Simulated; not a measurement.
# A two-dimensional sheet of GaN of the honeycomb type: a line through a two-coordinate scan

One line of a two-coordinate grid on a two-dimensional sheet of GaN of the honeycomb type (2 atoms in the cell): buckling: height of Ga1 above N2 is varied, at lattice constant a of the sheet (both vectors scaled alike) = 3.004 Å.

Computed with an electronic-structure code (DFT r2SCAN, scalar-relativistic, plane waves, PAW, unless a step's input says otherwise).

28 further runs of the same task are left out: 28 set aside as unsound or not needed.

**1. The starting structure**

Symmetry: P-6m2, No. 187, hexagonal system. The conventional cell has a = 3.004 Å, b = 3.004 Å, c = 28.000 Å, α = 90.00°, β = 90.00°, γ = 120.00°. Ga (site symmetry -6m2) is surrounded by 3 N at 1.73 Å. N (site symmetry -6m2) has 3 Ga at 1.73 Å as nearest neighbours.

As a file:

```cif
data_structure
_symmetry_space_group_name_H-M 'P-6m2'
_symmetry_Int_Tables_number 187
_cell_length_a 3.0040
_cell_length_b 3.0040
_cell_length_c 28.0000
_cell_angle_alpha 90.000
_cell_angle_beta 90.000
_cell_angle_gamma 120.000
_cell_volume 218.82
loop_
_atom_site_label
_atom_site_type_symbol
_atom_site_symmetry_multiplicity
_atom_site_Wyckoff_symbol
_atom_site_fract_x
_atom_site_fract_y
_atom_site_fract_z
_atom_site_occupancy
Ga1 Ga 1 d 0.33333 0.66667 0.50000 1
N1 N 1 f 0.66667 0.33333 0.50000 1
```

This is the geometry of the first run shown, built on a cell relaxed beforehand with the same method.

**2. What is varied**

Atoms count from 1 in the order of the input.

The lattice constant and the buckling of a sheet are varied, nothing relaxed.

The axes are (1) lattice constant a of the sheet (both vectors scaled alike): 8 values from 2.943 to 3.372 Å; (2) buckling: height of Ga1 above N2: 8 values from 0.000 to 1.000 Å.

Nothing else is relaxed. Points are written as (first, second).

**3. Grid point (3.004 Å, 0.000 Å)**

Along c the cell is not periodic, so the sheet has no images above or below.

Input file input.yaml:

```yaml
crystal:
  lattice:
    - [3.004, 0.0, 0.0]
    - [-1.502, 2.601540313, 0.0]
    - [0.0, 0.0, 28.0]
  atoms:
    - { symbol: Ga, position: [0.3333333333, 0.6666666667, 0.5] }
    - { symbol: "N", position: [0.6666666667, 0.3333333333, 0.5] }
  periodic: [true, true, false]
basis:
  ecutwfc: 500
kpoints:
  mp_grid: { grid: [9, 9, 1] }
hamiltonian:
  xc: r2scan
scf:
  occupations: { method: gaussian, width: 0.02 }
output:
  forces: true
  stress: true
  eigenvalues: true
```

Command:

```bash
> dft run input.yaml --threads 1 --pin off --max-ram 3072MiB --backend cpu --events-out ev --progress --plain --runs-dir out
```

The program printed, cut to the lines that bear on the results:

```text
Warning: RAYON_NUM_THREADS=1 ignored (pool sized by the plan → 1); use --threads N
[...]
Pseudopotentials: kind: paw
Pseudopotential: Ga, paw, valence charge 13, recommended cutoff 500 eV (meta_gga), Ga.paw
Pseudopotential: N, paw, valence charge 5, recommended cutoff 500 eV (meta_gga), N.paw
Functional definition: r2SCAN
[...]
Crystal: 2 atoms, lattice volume = 218.821 Å³
Basis set: ecut = 500 eV, 5683 PW (Γ), exchange–correlation on 96×96×864 points (64 copies of the dense FFT grid, shifted against one another)
Bands: 13, of which v1, the nominal top of the filled ones, is band 9 counted from 1 (8 counted from 0)
Symmetry: 12 space group operations
Space group: P-6m2 (ITA 187), of the structure as read, at distance tolerance 6.0e-5 Å
k-points: 12 of 81 (time reversal used)
[...]
SCF iter   1: F=—  HF=-4175.002085 eV  |F-HF|=—  |Δ(HF+E_count)|=         —  Δρ=4.41e-3  dr2=1.85e-2  dr2_τ=1.57e-1  ethr=1.77e-3  ⟨swp⟩=8.9  Hψ=1274  notcnv=0
[...]
SCF iter   8: F=-4175.031805 eV  HF=-4175.031805 eV  |F-HF|=1.11e-10  |Δ(HF+E_count)|=   3.09e-8  Δρ=4.52e-7  dr2=1.43e-10  dr2_τ=4.52e-12  ethr=2.46e-11  ⟨swp⟩=5.0  Hψ=721  notcnv=0
[...]
SCF converged after 8 iterations
an eigenvalue changed by more than its tolerance at an iteration that met the thresholds in force, so the SCF went on 1 time: the last check found none over its tolerance
Free energy (F): -4175.031805 eV
[...]
E sigma→0 (E₀):  -4175.031805 eV
Fermi energy:    -3.486297 eV
[...]
--- Forces (eV/Å), atoms counted from 1 ---
  atom   1  Ga    -0.00000000    -0.00000000    -0.00000000
  atom   2  N      0.00000000     0.00000000     0.00000000
[...]
--- 2D stress c σ (N/m, compression-positive) ---
       16.789538       0.000000       0.000000
        0.000000      16.789538       0.000000
        0.000000       0.000000       0.000000
  P = ½ c Tr σ = 16.7895 N/m
--- Band table (eV; the first three rows and the last of 12) ---
  k-point 0: bands = ["-22.3667", "-19.0596", "-19.0596", "-18.4317", "-18.4317", "-17.8556", "-8.7605", "-5.0670", "-5.0670", "-1.9057 (-1.9057°)", "-0.1840 (-0.1895°)", "0.2210", "0.4913"]
[...]
  ° read free of the cell's end (the report's vacuum.weakly_bound_levels)
```

Wall time 14 s (1 thread of Arm Neoverse V1, shared host); peak memory 0.85 GiB.

This gives gap on the mesh 3.16 eV; ionisation potential 5.07 eV; electron affinity 1.91 eV.

**4. Point (3.004 Å, 0.143 Å)**

Changes to input.yaml since step 3:

```diff
@@ -6,4 +6,4 @@
   atoms:
-    - { symbol: Ga, position: [0.3333333333, 0.6666666667, 0.5] }
-    - { symbol: "N", position: [0.6666666667, 0.3333333333, 0.5] }
+    - { symbol: Ga, position: [0.3333333333, 0.6666666667, 0.5025535714] }
+    - { symbol: "N", position: [0.6666666667, 0.3333333333, 0.4974464286] }
   periodic: [true, true, false]
```

Command:

```bash
> dft run input.yaml --threads 1 --pin off --max-ram 3072MiB --backend cpu --events-out ev --progress --plain --runs-dir out
```

The program printed, cut to the lines that bear on the results:

```text
[...]
SCF converged after 8 iterations
Free energy (F): -4175.012491 eV
[...]
E sigma→0 (E₀):  -4175.012491 eV
Fermi energy:    -3.617687 eV
[...]
--- Forces (eV/Å), atoms counted from 1 ---
  atom   1  Ga    -0.00000000    -0.00000000    -0.28049358
  atom   2  N      0.00000000     0.00000000     0.28042450
[...]
--- 2D stress c σ (N/m, compression-positive) ---
       16.172407       0.000000       0.000000
        0.000000      16.172407       0.000000
        0.000000       0.000000       0.000000
  P = ½ c Tr σ = 16.1724 N/m
--- Band table (eV; the first three rows and the last of 12) ---
  k-point 0: bands = ["-22.3539", "-19.0850", "-19.0850", "-18.4782", "-18.4782", "-17.9274", "-8.8145", "-5.0895", "-5.0895", "-2.1460 (-2.1460°)", "-0.3868", "0.1081", "0.6012"]
[...]
  ° read free of the cell's end (the report's vacuum.weakly_bound_levels)
```

It took 14 s on 1 thread of Arm Neoverse V1, shared host; peak memory 0.85 GiB.

Read from this run: gap on the mesh 2.94 eV; ionisation potential 4.57 eV (top face), 5.61 eV (bottom face); electron affinity 1.63 eV (top face), 2.66 eV (bottom face).

**5. The run at (3.004 Å, 0.286 Å)**

Changes to input.yaml since step 4:

```diff
@@ -6,4 +6,4 @@
   atoms:
-    - { symbol: Ga, position: [0.3333333333, 0.6666666667, 0.5025535714] }
-    - { symbol: "N", position: [0.6666666667, 0.3333333333, 0.4974464286] }
+    - { symbol: Ga, position: [0.3333333333, 0.6666666667, 0.5051071429] }
+    - { symbol: "N", position: [0.6666666667, 0.3333333333, 0.4948928571] }
   periodic: [true, true, false]
```

Command:

```bash
> dft run input.yaml --threads 1 --pin off --max-ram 3072MiB --backend cpu --events-out ev --progress --plain --runs-dir out
```

The program printed, cut to the lines that bear on the results:

```text
[...]
SCF converged after 8 iterations
Free energy (F): -4174.945831 eV
[...]
E sigma→0 (E₀):  -4174.945831 eV
Fermi energy:    -3.897615 eV
[...]
--- Forces (eV/Å), atoms counted from 1 ---
  atom   1  Ga    -0.00000000    -0.00000000    -0.68080270
  atom   2  N      0.00000000     0.00000000     0.68075953
[...]
--- 2D stress c σ (N/m, compression-positive) ---
       14.456723       0.000000       0.000000
        0.000000      14.456723       0.000000
        0.000000       0.000000       0.000000
  P = ½ c Tr σ = 14.4567 N/m
--- Band table (eV; the first three rows and the last of 12) ---
  k-point 0: bands = ["-22.2995", "-19.1484", "-19.1484", "-18.5997", "-18.5997", "-18.1200", "-8.9739", "-5.1374", "-5.1374", "-2.6579 (-2.6579°)", "-0.7983", "-0.1833", "0.7210"]
[...]
  ° read free of the cell's end (the report's vacuum.weakly_bound_levels)
```

It took 14 s on 1 thread of Arm Neoverse V1, shared host; peak memory 0.85 GiB.

This gives gap on the mesh 2.48 eV; ionisation potential 4.15 eV (top face), 6.12 eV (bottom face); electron affinity 1.68 eV (top face), 3.64 eV (bottom face).

**6. Point (3.004 Å, 0.429 Å)**

Changes to input.yaml since step 5:

```diff
@@ -6,4 +6,4 @@
   atoms:
-    - { symbol: Ga, position: [0.3333333333, 0.6666666667, 0.5051071429] }
-    - { symbol: "N", position: [0.6666666667, 0.3333333333, 0.4948928571] }
+    - { symbol: Ga, position: [0.3333333333, 0.6666666667, 0.5076607143] }
+    - { symbol: "N", position: [0.6666666667, 0.3333333333, 0.4923392857] }
   periodic: [true, true, false]
```

Command:

```bash
> dft run input.yaml --threads 1 --pin off --max-ram 3072MiB --backend cpu --events-out ev --progress --plain --runs-dir out
```

The program printed, cut to the lines that bear on the results:

```text
Warning: RAYON_NUM_THREADS=1 ignored (pool sized by the plan → 1); use --threads N
[...]
Pseudopotentials: kind: paw
Pseudopotential: Ga, paw, valence charge 13, recommended cutoff 500 eV (meta_gga), Ga.paw
Pseudopotential: N, paw, valence charge 5, recommended cutoff 500 eV (meta_gga), N.paw
Functional definition: r2SCAN
[...]
Crystal: 2 atoms, lattice volume = 218.821 Å³
Basis set: ecut = 500 eV, 5683 PW (Γ), exchange–correlation on 96×96×864 points (64 copies of the dense FFT grid, shifted against one another)
Bands: 13, of which v1, the nominal top of the filled ones, is band 9 counted from 1 (8 counted from 0)
Symmetry: 6 space group operations
Space group: P3m1 (ITA 156), of the structure as read, at distance tolerance 6.0e-5 Å
k-points: 12 of 81 (time reversal used)
[...]
SCF iter   1: F=—  HF=-4174.791605 eV  |F-HF|=—  |Δ(HF+E_count)|=         —  Δρ=5.33e-3  dr2=9.49e-2  dr2_τ=1.31e-1  ethr=1.77e-3  ⟨swp⟩=9.4  Hψ=1295  notcnv=0
[...]
SCF iter   8: F=-4174.807557 eV  HF=-4174.807557 eV  |F-HF|=4.23e-9  |Δ(HF+E_count)|=   2.68e-8  Δρ=1.15e-6  dr2=2.70e-9  dr2_τ=2.71e-10  ethr=5.56e-10  ⟨swp⟩=5.2  Hψ=831  notcnv=0
[...]
SCF converged after 8 iterations
Free energy (F): -4174.807557 eV
[...]
E sigma→0 (E₀):  -4174.807557 eV
Fermi energy:    -4.186787 eV
[...]
--- Forces (eV/Å), atoms counted from 1 ---
  atom   1  Ga    -0.00000000    -0.00000000    -1.29393067
  atom   2  N      0.00000000     0.00000000     1.29390802
[...]
--- 2D stress c σ (N/m, compression-positive) ---
       11.997662       0.000000       0.000000
        0.000000      11.997662       0.000000
        0.000000       0.000000       0.000000
  P = ½ c Tr σ = 11.9977 N/m
--- Band table (eV; the first three rows and the last of 12) ---
  k-point 0: bands = ["-22.1673", "-19.2214", "-19.2214", "-18.7547", "-18.7547", "-18.3779", "-9.2297", "-5.1631", "-5.1631", "-3.2106 (-3.2106°)", "-1.1883", "-0.5444", "0.5175"]
[...]
  ° read free of the cell's end (the report's vacuum.weakly_bound_levels)
```

It took 15 s on 1 thread of Arm Neoverse V1, shared host; peak memory 0.85 GiB.

This gives gap on the mesh 1.95 eV; ionisation potential 3.80 eV (top face), 6.53 eV (bottom face); electron affinity 1.85 eV (top face), 4.58 eV (bottom face).

(Part 1 of 2 ends here.)
